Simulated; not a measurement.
This script for a geometry optimisation of CH7AlB2Si, SMILES [SiH3]B[B]1[CH2][AlH]1 with the program, Python API holds a mistake.

The script, `opt.py`:
```python
'''Relax the CH7AlB2Si molecule.'''

import dft
import numpy as np

GEOMETRY = '''
Si   -2.34860   -0.22800    0.00800
B    -0.75970   -0.43710   -1.00500
B     0.66250   -0.06380   -0.31560
C     1.62590    0.47670    0.95100
Al    2.83570    0.06690   -0.36980
H    -2.52520    1.24810    0.37240
H    -3.51650   -0.57550   -0.83190
H    -2.32050   -0.99530    1.20310
H    -0.78730   -0.83150   -2.06720
H     1.51450   -0.22210    1.84630
H     1.37160    1.54200    1.18650
H     4.32460   -0.03570   -0.94380
'''

ch7alb2si = dft.Crystal.molecule()
for line in GEOMETRY.strip().splitlines():
    symbol, *xyz = line.split()
    ch7alb2si = ch7alb2si.atom(symbol, [float(v) for v in xyz])

calc = (
    ch7alb2si.calculation()
    .basis(gaussian='def2-SVP')  # atom-centred Gaussian functions
    .functional('PBE', dispersion='d4')  # exchange and correlation
    .hubbard('Si', 'p', u_eff=4.0)  # penalises fractional filling of this shell
)
symbols = [site.symbol for site in ch7alb2si.cartesian_sites]
start = np.array([site.position_ang for site in ch7alb2si.cartesian_sites], dtype=float)
def progress(event):
    if event['event'] == 'relax_step':
        row = event['data']
        print(f'step {row["step"]:3d}  E = {row["lagrangian_ev"]:.6f} eV  max force {row["allowed_force_max_ev_ang"]:.4f} eV/A')


summary = calc.relax(force_tolerance=0.005, max_steps=30).session().plan().execute(on_event=progress).report
end = np.array(summary['positions_ang'])

print(f'E = {summary["free_energy_ev"]:.6f} eV = {summary["free_energy_ev"] / 27.211386246:.7f} Ha')
print('converged:', summary['converged'], ' doubts:', summary['published_state_doubts'] or 'none')

print('bond        before    after (A)')
for i, j in [(0, 1), (0, 5), (0, 6), (0, 7), (1, 2), (1, 8), (2, 3), (2, 4), (3, 4), (3, 9), (3, 10), (4, 11)]:
    d0, d1 = (np.linalg.norm(xyz[i] - xyz[j]) for xyz in (start, end))
    print(f'{symbols[i]}{i}-{symbols[j]}{j}'.ljust(10), f'{d0:8.4f} {d1:8.4f}')
for i, j, k in [(1, 0, 5), (1, 0, 6), (1, 0, 7), (5, 0, 6), (5, 0, 7), (6, 0, 7), (0, 1, 2), (0, 1, 8)]:
    u, v = end[i] - end[j], end[k] - end[j]
    print(f'angle {symbols[i]}{i}-{symbols[j]}{j}-{symbols[k]}{k}: {np.degrees(np.arccos(np.clip(u @ v / np.linalg.norm(u) / np.linalg.norm(v), -1, 1))):.2f} deg')

charges = summary['charge_distribution']
print('dipole moment', round(4.803205 * float(np.linalg.norm(charges['dipole_moment_e_ang'])), 3), 'D')
print('Mulliken:', [(s, round(q, 3)) for s, q in zip(symbols, charges['mulliken_charges_e'])])
with open('ch7alb2si_opt.xyz', 'w') as handle:
    handle.write(f'{len(symbols)}\nrelaxed CH7AlB2Si\n')
    handle.writelines(f'{s:2s} {x:11.6f} {y:11.6f} {z:11.6f}\n' for s, (x, y, z) in zip(symbols, end))
```

```console
$ python opt.py
Traceback (most recent call last):
  File "opt.py", line 40, in <module>
    summary = calc.relax(force_tolerance=0.005, max_steps=30).session().plan().execute(on_event=progress).report
              ~~~~~~~~~~~~~~~~~~~~~~~~~~~~~~~~~~~~~~~~~~~~~~~~~~~~~~~^^
  ...
dft.RefusalError: invalid value for `basis.gaussian`: such a run doesn't read hamiltonian.hubbard; remove what it names
$ echo $?
1
```
(Library frames cut from the traceback.)

Find the fault and give the corrected script.

The fault: a Hubbard U isn't read in a Gaussian basis. The cap on steps that the faulty run carried goes too. The change:

```diff
--- before
+++ after
@@ -29,3 +29,2 @@
     .functional('PBE', dispersion='d4')  # exchange and correlation
-    .hubbard('Si', 'p', u_eff=4.0)  # penalises fractional filling of this shell
 )
@@ -39,3 +38,3 @@
 
-summary = calc.relax(force_tolerance=0.005, max_steps=30).session().plan().execute(on_event=progress).report
+summary = calc.relax(force_tolerance=0.005).session().plan().execute(on_event=progress).report
 end = np.array(summary['positions_ang'])
```

The mended script runs so:

```console
$ python opt.py
step   1  E = -16955.011363 eV  max force 2.5633 eV/A
step   2  E = -16956.106396 eV  max force 1.5745 eV/A
step   3  E = -16956.635519 eV  max force 0.4491 eV/A
step   4  E = -16956.830070 eV  max force 0.5562 eV/A
step   5  E = -16956.999387 eV  max force 0.5628 eV/A
step   6  E = -16957.126240 eV  max force 0.3056 eV/A
step   7  E = -16957.214691 eV  max force 0.4106 eV/A
step   8  E = -16957.297210 eV  max force 0.2670 eV/A
step   9  E = -16957.369376 eV  max force 0.1989 eV/A
step  10  E = -16957.457356 eV  max force 0.2561 eV/A
step  11  E = -16957.575781 eV  max force 0.3242 eV/A
step  12  E = -16957.739587 eV  max force 0.4234 eV/A
step  13  E = -16957.950434 eV  max force 0.3742 eV/A
step  14  E = -16958.129909 eV  max force 0.3207 eV/A
step  15  E = -16958.220740 eV  max force 0.5133 eV/A
step  16  E = -16958.288759 eV  max force 0.3078 eV/A
step  17  E = -16958.343870 eV  max force 0.2448 eV/A
step  18  E = -16958.335188 eV  max force 0.6240 eV/A
step  19  E = -16958.370294 eV  max force 0.0644 eV/A
step  20  E = -16958.385351 eV  max force 0.1084 eV/A
step  21  E = -16958.386478 eV  max force 0.2091 eV/A
step  22  E = -16958.399337 eV  max force 0.1051 eV/A
step  23  E = -16958.398596 eV  max force 0.0911 eV/A
step  24  E = -16958.401165 eV  max force 0.0185 eV/A
step  25  E = -16958.403750 eV  max force 0.0416 eV/A
step  26  E = -16958.405243 eV  max force 0.1411 eV/A
step  27  E = -16958.406657 eV  max force 0.0696 eV/A
step  28  E = -16958.407048 eV  max force 0.0881 eV/A
step  29  E = -16958.408163 eV  max force 0.0313 eV/A
step  30  E = -16958.408695 eV  max force 0.0508 eV/A
step  31  E = -16958.408999 eV  max force 0.0209 eV/A
step  32  E = -16958.409100 eV  max force 0.0060 eV/A
step  33  E = -16958.409101 eV  max force 0.0090 eV/A
step  34  E = -16958.409101 eV  max force 0.0099 eV/A
step  35  E = -16958.409111 eV  max force 0.0020 eV/A
E = -16958.409157 eV = -623.2100417 Ha
converged: True  doubts: none
bond        before    after (A)
Si0-B1       1.8959   1.9985
Si0-H5       1.5306   1.5104
Si0-H6       1.4799   1.5104
Si0-H7       1.4205   1.5089
B1-B2        1.6240   1.5945
B1-H8        1.1334   1.2813
B2-C3        1.6806   1.4755
B2-Al4       2.1778   2.0594
C3-Al4       1.8374   2.1882
C3-H9        1.1412   1.1101
C3-H10       1.1203   1.1067
Al4-H11      1.5990   1.5853
angle B1-Si0-H5: 112.35 deg
angle B1-Si0-H6: 112.53 deg
angle B1-Si0-H7: 111.12 deg
angle H5-Si0-H6: 106.41 deg
angle H5-Si0-H7: 106.90 deg
angle H6-Si0-H7: 107.16 deg
angle Si0-B1-B2: 134.67 deg
angle Si0-B1-H8: 112.74 deg
dipole moment 3.39 D
Mulliken: [('Si', 0.205), ('B', -0.271), ('B', -0.062), ('C', -0.184), ('Al', 0.387), ('H', -0.055), ('H', -0.065), ('H', -0.059), ('H', 0.003), ('H', 0.086), ('H', 0.087), ('H', -0.074)]
```

It writes `ch7alb2si_opt.xyz`:
```text
12
relaxed CH7AlB2Si
Si   -2.349966   -0.619779   -0.131471
B    -0.471222    0.048011   -0.267252
B     0.522441    0.808032    0.721416
C     1.953082    1.025811    1.009521
Al    1.541434   -0.413637   -0.586335
H    -3.357079    0.396003   -0.616415
H    -2.579807   -1.870939   -0.945738
H    -2.709156   -0.946215    1.297224
H    -0.066456    0.144898   -1.479092
H     2.538525    0.349855    1.667286
H     2.419378    2.026637    0.934588
H     2.635825   -1.003978   -1.569732
```

Reading the output:
- Total energies depend on the basis set; only differences at equal settings carry meaning.
- The end point is the stationary point reached from this start; no frequency run checks that it is a minimum, and the basis set is modest.
- The bonding changed during the relaxation, so the end is another isomer than the start names.
- Run time: 2.9 min on 1 thread of Arm Neoverse V2 (shared host), peak memory 0.3 GiB.

(Lines on the test bed's own set-up are left out of the output.)
